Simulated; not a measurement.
# LuNi2Si2 (I4/mmm): melt, quench and glass, part 3 of 4

Aim: pack the atoms of LuNi2Si2 (I4/mmm) at random at 1.08 times the crystal's volume, melt them at 2040 K, quench, and relax to a glass.

DFT PBE, scalar-relativistic, plane waves, PAW.

### Step 13. Relaxing the quenched cell, volume free

File input.yaml:

```yaml
crystal:
  lattice:
    - [6.1820888591, 0.0, 0.0]
    - [0.0, 6.1820888591, 0.0]
    - [0.0, 0.0, 6.1820888591]
  atoms:
    - { symbol: Lu, position: [0.7172889228, 0.9941269475, 0.3511176734] }
    - { symbol: Lu, position: [0.9695546033, 0.6957447074, 0.8611440835] }
    - { symbol: Lu, position: [0.4997852255, 0.5677459286, 0.1012960691] }
    - { symbol: Ni, position: [0.6164283496, 0.9776106715, 0.8669388401] }
    - { symbol: Ni, position: [0.3021467265, 0.3755229958, 0.5658848438] }
    - { symbol: Ni, position: [0.2705079453, 0.9303721847, 0.1638498905] }
    - { symbol: Ni, position: [0.8413538058, 0.4592300174, 0.3538589385] }
    - { symbol: Ni, position: [0.5352037615, 0.6890357008, 0.610231586] }
    - { symbol: Ni, position: [0.9710695032, 0.1640160411, 0.657360838] }
    - { symbol: Si, position: [0.2906457113, 0.9831615338, 0.5806202672] }
    - { symbol: Si, position: [0.3066944566, 0.2288299668, 0.9146638506] }
    - { symbol: Si, position: [0.1501292242, 0.2538887152, 0.2758000045] }
    - { symbol: Si, position: [0.8443825363, 0.2323899069, 0.0068763862] }
    - { symbol: Si, position: [0.1423560648, 0.6775090234, 0.3893389149] }
    - { symbol: Si, position: [0.6761550676, 0.3754701216, 0.6818126135] }
basis:
  ecutwfc: 420
kpoints:
  mp_grid: { grid: [1, 1, 1] }
hamiltonian:
  xc: pbe
scf:
  occupations: { method: gaussian, width: 0.05 }
output:
  forces: true
  stress: true
  eigenvalues: true
relax:
  adjacent_minimum: "off"
  f_tol: 0.05
  max_steps: 45
  cell: { stress_tol: 0.3, fix: [shape] }
```

Run with:

```
$ dft run input.yaml --threads 8 --pin off --max-ram 14336MiB --backend cpu --events-out ev --progress --plain --runs-dir out
```

Standard output, cut to the lines that bear on the results:

```text
Warning: RAYON_NUM_THREADS=8 ignored (pool sized by the plan → 8); use --threads N
[...]
Pseudopotentials: kind: paw
Pseudopotential: Lu, paw, valence charge 25, recommended cutoff 420 eV (normal), Lu.paw
Pseudopotential: Ni, paw, valence charge 18, recommended cutoff 420 eV (normal), Ni.paw
Pseudopotential: Si, paw, valence charge 4, recommended cutoff 420 eV (normal), Si.paw
Functional definition: PBE
[...]
Crystal: 15 atoms, lattice volume = 236.268 Å³
[...]
relax step   4: F+E_penalty+E_count = -83060.34818606 eV  Δ(F+E_penalty+E_count) = -1.608e-2 eV  max|allowed force component| = 4.541e-1 eV/Å  Δτ_max = 0.2000 Å  P = -0.680 GPa  Ω = 230.376 Å³  energy of the carried Pulay correction = +2.126e-3 eV  fix = [alpha, beta, gamma, b/a, c/a]  [...]
SCF iter   8: F=-83060.446211 eV  HF=-83060.446212 eV  |F-HF|=9.24e-7  |Δ(HF+E_count)|=   7.64e-7  Δρ=1.96e-5  dr2=8.26e-7  ethr=7.25e-10  ⟨swp⟩=9.0  Hψ=849  notcnv=0
[...]
```

### Step 14. More of the same log: the quenched cell relaxed, volume free

The log, continued:

```text
relax step   5: F+E_penalty+E_count = -83060.44621148 eV  Δ(F+E_penalty+E_count) = -9.803e-2 eV  max|allowed force component| = 1.304e-1 eV/Å  Δτ_max = 0.1277 Å  P = -0.032 GPa  Ω = 229.255 Å³  energy of the carried Pulay correction = +2.537e-3 eV  fix = [alpha, beta, gamma, b/a, c/a]  reactions: b/a -0.154, c/a -1.414 GPa; alpha -1.577, beta -1.890, gamma +0.204 GPa/rad  (8 SCF iters, dr2 threshold 1.50e-6 eV, accepted)
Crystal: 15 atoms, lattice volume = 229.294 Å³
iter 1 solved again at ethr=4.61e-5 eV; its pass at ethr=3.10e-3 eV (dr2=9.54e-2 eV) is discarded
SCF iter   1: F=—  HF=-83060.457416 eV  |F-HF|=—  |Δ(HF+E_count)|=         —  Δρ=8.24e-3  dr2=9.80e-2  ethr=4.61e-5  ⟨swp⟩=2.0  Hψ=657  notcnv=0
preconditioner: auto → Resta (q_TF=auto, 2.682 Å⁻¹)  ε∞=10.7  [insulator: Δε(μ)=0.391 eV  Ē_g=9.736 eV  σ=0.050 eV  W_gap=0.51  n_scr=80 (ndim 8)  ℏωp=30.3 eV  f_vac=0.000  D(μ)=24.30/eV (n_scr^D=340)  ε∞_Penn≈10.7]
SCF iter   2: F=—  HF=-83060.444935 eV  |F-HF|=—  |Δ(HF+E_count)|=   1.25e-2  Δρ=4.05e-3  dr2=2.87e-2  ethr=4.61e-5  ⟨swp⟩=3.0  Hψ=160  notcnv=0
SCF iter   3: F=—  HF=-83060.443036 eV  |F-HF|=—  |Δ(HF+E_count)|=   1.90e-3  Δρ=1.33e-3  dr2=2.28e-3  ethr=1.39e-5  ⟨swp⟩=3.0  Hψ=267  notcnv=0
SCF iter   4: F=—  HF=-83060.442938 eV  |F-HF|=—  |Δ(HF+E_count)|=   9.78e-5  Δρ=6.29e-4  dr2=6.14e-4  ethr=1.10e-6  ⟨swp⟩=3.0  Hψ=252  notcnv=0
SCF iter   5: F=—  HF=-83060.442588 eV  |F-HF|=—  |Δ(HF+E_count)|=   3.50e-4  Δρ=3.69e-4  dr2=2.33e-4  ethr=2.97e-7  ⟨swp⟩=3.0  Hψ=244  notcnv=0
SCF iter   6: F=—  HF=-83060.442452 eV  |F-HF|=—  |Δ(HF+E_count)|=   1.36e-4  Δρ=1.41e-4  dr2=3.38e-5  ethr=1.12e-7  ⟨swp⟩=3.0  Hψ=217  notcnv=0
SCF iter   7: F=—  HF=-83060.442453 eV  |F-HF|=—  |Δ(HF+E_count)|=   1.53e-6  Δρ=1.02e-4  dr2=1.39e-5  ethr=1.63e-8  ⟨swp⟩=2.0  Hψ=193  notcnv=0
SCF iter   8: F=—  HF=-83060.442451 eV  |F-HF|=—  |Δ(HF+E_count)|=   1.86e-6  Δρ=2.58e-5  dr2=1.42e-6  ethr=6.72e-9  ⟨swp⟩=2.0  Hψ=167  notcnv=0
SCF iter   9: F=-83060.442451 eV  HF=-83060.442451 eV  |F-HF|=3.41e-7  |Δ(HF+E_count)|=   1.92e-7  Δρ=9.49e-6  dr2=2.03e-7  ethr=5.13e-10  ⟨swp⟩=10.0  Hψ=800  notcnv=0
SCF 6 converged in 9 iterations: F = -83060.442451 eV  dr2 = 2.03e-7
relax step   6: F+E_penalty+E_count = -83060.44245080 eV  Δ(F+E_penalty+E_count) = +3.761e-3 eV  max|allowed force component| = 2.543e-1 eV/Å  Δτ_max = 0.0902 Å  P = -0.035 GPa  Ω = 229.294 Å³  energy of the carried Pulay correction = +2.522e-3 eV  fix = [alpha, beta, gamma, b/a, c/a]  (9 SCF iters, dr2 threshold 1.06e-6 eV, rejected (line search))
Crystal: 15 atoms, lattice volume = 229.202 Å³
iter 1 solved again at ethr=1.70e-5 eV; its pass at ethr=3.10e-3 eV (dr2=3.51e-2 eV) is discarded
SCF iter   1: F=—  HF=-83060.461391 eV  |F-HF|=—  |Δ(HF+E_count)|=         —  Δρ=4.42e-3  dr2=3.34e-2  ethr=1.70e-5  ⟨swp⟩=3.0  Hψ=555  notcnv=0
preconditioner: auto → Resta (q_TF=auto, 2.682 Å⁻¹)  ε∞=10.7  [insulator: Δε(μ)=0.381 eV  Ē_g=9.736 eV  σ=0.050 eV  W_gap=0.50  n_scr=80 (ndim 8)  ℏωp=30.3 eV  f_vac=0.000  D(μ)=22.59/eV (n_scr^D=256)  ε∞_Penn≈10.7]
SCF iter   2: F=—  HF=-83060.456630 eV  |F-HF|=—  |Δ(HF+E_count)|=   4.76e-3  Δρ=2.19e-3  dr2=9.59e-3  ethr=1.61e-5  ⟨swp⟩=3.0  Hψ=145  notcnv=0
SCF iter   3: F=—  HF=-83060.455562 eV  |F-HF|=—  |Δ(HF+E_count)|=   1.07e-3  Δρ=6.75e-4  dr2=5.84e-4  ethr=4.63e-6  ⟨swp⟩=3.0  Hψ=261  notcnv=0
SCF iter   4: F=—  HF=-83060.455517 eV  |F-HF|=—  |Δ(HF+E_count)|=   4.55e-5  Δρ=3.18e-4  dr2=1.74e-4  ethr=2.82e-7  ⟨swp⟩=3.0  Hψ=237  notcnv=0
SCF iter   5: F=—  HF=-83060.455443 eV  |F-HF|=—  |Δ(HF+E_count)|=   7.35e-5  Δρ=1.48e-4  dr2=4.16e-5  ethr=8.40e-8  ⟨swp⟩=3.0  Hψ=231  notcnv=0
SCF iter   6: F=—  HF=-83060.455420 eV  |F-HF|=—  |Δ(HF+E_count)|=   2.28e-5  Δρ=6.98e-5  dr2=8.08e-6  ethr=2.01e-8  ⟨swp⟩=3.0  Hψ=211  notcnv=0
SCF iter   7: F=—  HF=-83060.455428 eV  |F-HF|=—  |Δ(HF+E_count)|=   7.59e-6  Δρ=5.18e-5  dr2=4.48e-6  ethr=3.90e-9  ⟨swp⟩=2.0  Hψ=229  notcnv=0
SCF iter   8: F=—  HF=-83060.455427 eV  |F-HF|=—  |Δ(HF+E_count)|=   6.46e-7  Δρ=1.74e-5  dr2=5.26e-7  ethr=2.17e-9  ⟨swp⟩=2.0  Hψ=163  notcnv=0
SCF iter   9: F=—  HF=-83060.455427 eV  |F-HF|=—  |Δ(HF+E_count)|=   5.75e-8  Δρ=5.41e-6  dr2=4.64e-8  ethr=2.54e-10  ⟨swp⟩=3.0  Hψ=236  notcnv=0
SCF iter  10: F=—  HF=-83060.455427 eV  |F-HF|=—  |Δ(HF+E_count)|=   4.01e-8  Δρ=2.64e-6  dr2=1.19e-8  ethr=2.24e-11  ⟨swp⟩=3.0  Hψ=233  notcnv=0
SCF iter  11: F=-83060.455427 eV  HF=-83060.455427 eV  |F-HF|=1.34e-9  |Δ(HF+E_count)|=   1.78e-9  Δρ=1.14e-6  dr2=1.94e-9  ethr=2.61e-12  ⟨swp⟩=7.0  Hψ=685  notcnv=0
SCF 7 converged in 11 iterations: F = -83060.455427 eV  dr2 = 1.94e-9
relax step   7: F+E_penalty+E_count = -83060.45542718 eV  Δ(F+E_penalty+E_count) = -9.216e-3 eV  max|allowed force component| = 4.840e-2 eV/Å  Δτ_max = 0.0443 Å  P = -0.006 GPa  Ω = 229.202 Å³  energy of the carried Pulay correction = +2.556e-3 eV  fix = [alpha, beta, gamma, b/a, c/a]  reactions: b/a -0.116, c/a -1.373 GPa; alpha -1.354, beta -1.741, gamma +0.386 GPa/rad  (11 SCF iters, accepted)
Initial wavefunctions: pseudopotential atomic-orbital guess (no wavefunctions were taken with the density)
iter 1 solved again at ethr=1.75e-7 eV; its pass at ethr=3.10e-3 eV (dr2=3.61e-4 eV) is discarded
SCF iter   1: F=—  HF=-83060.453054 eV  |F-HF|=—  |Δ(HF+E_count)|=         —  Δρ=4.86e-5  dr2=6.65e-7  ethr=1.75e-7  ⟨swp⟩=6.0  Hψ=1167  notcnv=0
preconditioner: auto → Resta (q_TF=auto, 2.682 Å⁻¹)  ε∞=10.7  [insulator: Δε(μ)=0.377 eV  Ē_g=9.734 eV  σ=0.050 eV  W_gap=0.50  n_scr=80 (ndim 8)  ℏωp=30.3 eV  f_vac=0.000  D(μ)=22.59/eV (n_scr^D=256)  ε∞_Penn≈10.7]
SCF iter   2: F=—  HF=-83060.453004 eV  |F-HF|=—  |Δ(HF+E_count)|=   5.05e-5  Δρ=4.02e-5  dr2=1.86e-6  ethr=3.21e-10  ⟨swp⟩=4.0  Hψ=360  notcnv=0
SCF iter   3: F=—  HF=-83060.453004 eV  |F-HF|=—  |Δ(HF+E_count)|=   2.24e-7  Δρ=1.77e-5  dr2=3.18e-7  ethr=3.21e-10  ⟨swp⟩=3.0  Hψ=226  notcnv=0
SCF iter   4: F=—  HF=-83060.453004 eV  |F-HF|=—  |Δ(HF+E_count)|=   6.27e-8  Δρ=5.59e-6  dr2=3.52e-8  ethr=1.53e-10  ⟨swp⟩=3.0  Hψ=225  notcnv=0
SCF iter   5: F=—  HF=-83060.453004 eV  |F-HF|=—  |Δ(HF+E_count)|=   1.19e-8  Δρ=2.35e-6  dr2=3.45e-9  ethr=1.70e-11  ⟨swp⟩=3.0  Hψ=271  notcnv=0
SCF iter   6: F=—  HF=-83060.453004 eV  |F-HF|=—  |Δ(HF+E_count)|=   9.24e-9  Δρ=1.02e-6  dr2=1.23e-9  ethr=1.67e-12  ⟨swp⟩=8.0  Hψ=722  notcnv=0
SCF iter   7: F=-83060.453004 eV  HF=-83060.453004 eV  |F-HF|=1.75e-10  |Δ(HF+E_count)|=   1.38e-9  Δρ=4.32e-7  dr2=1.38e-10  ethr=1.00e-12  ⟨swp⟩=6.0  Hψ=539  notcnv=0
SCF 8 converged in 7 iterations: F = -83060.453004 eV  dr2 = 1.38e-10
relax step   8: F+E_penalty+E_count = -83060.45300371 eV  Δ(F+E_penalty+E_count) = +2.423e-3 eV  max|allowed force component| = 4.847e-2 eV/Å  Δτ_max = 0.0000 Å  P = -0.006 GPa  Ω = 229.202 Å³  fix = [alpha, beta, gamma, b/a, c/a]  reactions: b/a -0.114, c/a -1.375 GPa; alpha -1.353, beta -1.740, gamma +0.386 GPa/rad  stress off target by 5.61e-3 GPa on what of the cell is left free  SCF on the basis re-selected at this cell (its energy is not comparable with the rows above)  (7 SCF iters)
basis re-selected at this cell: Δ(F+E_penalty+E_count) = +2.423e-3 eV, ΔP = -0.000 GPa vs the last step (what re-selecting the basis moved, of the pressure what is left beyond the Pulay correction that the steps carried, after the strain that the cell walked since its last selection, with what the two solves' SCF thresholds leave and, on support functions, any second-order correction that the steps lacked; it is no measure of the basis error at this ecutwfc). This SCF's stress stands 5.61e-3 GPa from its target on what of the cell is left free (relax.cell.stress_tol is 3.00e-1 GPa) and its largest allowed force component is 4.85e-2 eV/Å (relax.f_tol is 5.00e-2 eV/Å): within both
SCF converged after 7 iterations
Free energy (F): -83060.453004 eV
Harris-Foulkes:  -83060.453004 eV  (|F-HF|=1.75e-10)
Internal energy: -83060.424764 eV  (E = F + TS)
E sigma→0 (E₀):  -83060.438884 eV
Entropy (-TS):   -0.028240 eV (-1.883 meV/atom)
Fermi energy:    14.041286 eV
--- Per-component energies (eV) ---
  E_band       = -1909.031745
  E_kinetic    = 3218.180806
  E_local      = -47691.128321  (includes V_loc(G=0)·N_el)
  E_nonlocal   = 5693.907028
  E_hartree    = 20359.448638
  E_xc         = -1507.608834
  E_vxc        = -1729.019027  (∫ρ·V_xc dr)
  E_paw        = -34982.445604  (= ΣΔE_a)
  E_vpaw       = -2119.871579  (= ΣTr[D̂ρ^β])
  E_aug_tail   = 0.003293  (compensation charges beyond the density's cutoff)
  E_ewald      = -28150.781770
  E_smearing   = -0.028240  (= −TS)
  E_closure    = -0.000000  (closes the sum)
  Σ components = -83060.453004   (vs F -83060.453004, Δ=0.00e0)
--- Forces (eV/Å), atoms counted from 1 ---
  atom   1  Lu     0.02181555    -0.02337373    -0.01911602
  atom   2  Lu     0.00330621    -0.00675482     0.01253203
  atom   3  Lu    -0.02274592    -0.02410717    -0.01261798
  atom   4  Ni    -0.00611935     0.00591159    -0.00125370
  atom   5  Ni    -0.00669272     0.04846760     0.02255154
  atom   6  Ni     0.02084502     0.00733804     0.00100244
  atom   7  Ni    -0.01448735    -0.00753817    -0.00888970
  atom   8  Ni    -0.00998726    -0.03632298     0.02647139
  atom   9  Ni     0.01024971     0.00901776    -0.02057932
  atom  10  Si    -0.01896161     0.02810350    -0.02771681
  atom  11  Si     0.01283996     0.01237403     0.02925681
  atom  12  Si     0.01828323     0.00913791     0.00288103
  atom  13  Si    -0.01073525    -0.02980599    -0.00119969
  atom  14  Si    -0.00130921     0.00629684     0.00215296
  atom  15  Si     0.00369819     0.00125573    -0.00547320
  max |Σ_I F_I| component: 1.79e-6 eV/Å
--- Stress (GPa, compression-positive) ---
        1.483353      -0.386482       1.740167
       -0.386482      -0.119871       1.353234
        1.740167       1.353234      -1.380324
  P = ⅓ Tr σ = -0.0056 GPa (-0.056 kbar)
--- Band table (eV) ---
  k-point 0: bands = ["-89.2745", "-89.1488", "-89.0552", "-88.9968", "-88.9617", "-88.7815", "-49.9165", "-49.6888", "-49.6383", "-49.6374", "-49.6153", "-49.5576", "-49.5310", "-49.4925", "-49.4807", "-49.4773", "-49.4493", "-49.3910", "-49.3743", "-49.2903", "-49.1797", "-49.1710", "-49.0389", "-49.0305", "-41.9370", "-41.8122", "-41.5131", "-12.6604", "-12.6231", "-12.5938", "-12.5676", "-12.5371", "-12.4683", "-12.2626", "-12.2523", "-12.1948", "2.2322", "4.7363", "5.2500", "5.5951", "6.9447", "7.1864", "8.1790", "8.8504", "8.9974", "9.2595", "9.2980", "9.3054", "9.3084", "9.3164", "9.3225", "9.3396", "9.3618", "9.3894", "9.4156", "9.4253", "9.4299", "9.4402", "9.4459", "9.5479", "9.6669", "9.6762", "9.6867", "9.6905", "9.7015", "9.7207", "9.7334", "10.1263", "10.2553", "10.3018", "10.6322", "10.7331", "10.8714", "10.9810", "11.2680", "11.3307", "11.4193", "11.5932", "11.6317", "11.6788", "11.7511", "11.8396", "11.8926", "12.0041", "12.1186", "12.1866", "12.2453", "12.2939", "12.3959", "12.4543", "12.5202", "12.5976", "12.6582", "12.6991", "12.7706", "12.9360", "13.0056", "13.0995", "13.1828", "13.3222", "13.3491", "13.5556", "13.9106", "14.0413", "14.4184", "14.7976", "15.3595", "15.8693", "15.9938", "16.8024", "16.9378", "17.1223", "17.3590", "17.5067", "17.8264", "18.1988", "18.2388", "18.3678", "18.4502", "18.7874", "18.9296", "19.0883", "19.3119", "19.4913", "19.7274"]
--- Relaxed structure (7 steps of the walk, 6 accepted, 1 SCFs on fresh bases) ---
  F+E_penalty+E_count = -83060.45300371 eV   max|allowed force component| = 4.847e-2 eV/Å   (the final SCF, on the basis selected at the relaxed cell)
  cell:  # Å, volume = 229.2018 Å³
    - [6.119830037547318, -2.515704334439108e-112, -2.636706525469234e-111]
    - [-2.515704334439108e-112, 6.119830037547318, -5.063723546827134e-112]
    - [-2.636706525469234e-111, -5.063723546827134e-112, 6.119830037547318]
  atoms:
    - { symbol: Lu, position: [0.7472539627837165, 0.9599635685888881, 0.3365390865870418] }
    - { symbol: Lu, position: [0.9816704482941468, 0.7131672867841904, 0.8389534045119551] }
    - { symbol: Lu, position: [0.49025160791441574, 0.5459780940408295, 0.08896257053207192] }
    - { symbol: Ni, position: [0.5988640755894503, 1.0078631425072508, 0.8602108975737878] }
    - { symbol: Ni, position: [0.30023030258672867, 0.3823830348501942, 0.5941584309039117] }
    - { symbol: Ni, position: [0.29824344634008293, 0.9330876965121078, 0.16895730695517466] }
    - { symbol: Ni, position: [0.8437549655674028, 0.47460512410135636, 0.3510070124697403] }
    - { symbol: Ni, position: [0.5322835088802776, 0.6965871624398291, 0.6090251123879837] }
    - { symbol: Ni, position: [0.9705172479462937, 0.15732985852801554, 0.6639314434679917] }
    - { symbol: Si, position: [0.3096993606035879, 0.9829196567281953, 0.5868510331651385] }
    - { symbol: Si, position: [0.2514186956860813, 0.2085575278399193, 0.922458847387161] }
    - { symbol: Si, position: [0.13972910504230587, 0.25004778948415607, 0.3021289280666493] }
    - { symbol: Si, position: [0.8448503140986197, 0.25543682114035754, 0.004024685960567221] }
    - { symbol: Si, position: [0.15989639955001236, 0.6710726967673083, 0.392024739191118] }
    - { symbol: Si, position: [0.6650384634168772, 0.3656550021874007, 0.6615613006397073] }
```

Wall time 9.7 s (8 threads of Arm Neoverse V1, shared host); peak memory 0.48 GiB.

Step by step:

```csv
step,energy from step 1 (eV/cell),largest force component (eV/Å),pressure (GPa),volume (Å³)
1,0.0000,0.8500,-2.97,236.27
2,-0.4200,0.6774,-0.94,231.61
3,-0.6694,0.5186,1.67,226.72
4,-0.6855,0.4541,-0.68,230.38
5,-0.7835,0.1304,-0.03,229.26
6x,-0.7798,0.2543,-0.03,229.29
7,-0.7928,0.0484,-0.01,229.20
8,-0.7903,0.0485,-0.01,229.20
```

Step 1 is the start. Step 8 repeats the geometry before on a plane-wave basis chosen anew for that cell, so the energy can jump there without any move; the table keeps such jumps. 1 step was tried and not accepted (6; marked x where the table lists them).

| input's cell | before | after | change |
| --- | --- | --- | --- |
| a (Å) | 6.182 | 6.120 | -1.0 % |
| b (Å) | 6.182 | 6.120 | -1.0 % |
| c (Å) | 6.182 | 6.120 | -1.0 % |
| volume (Å³/atom) | 15.75 | 15.28 | -3.0 % |

Largest move: Si11, 0.36 Å, apart from the change of the cell.

[end of part 3 of 4]
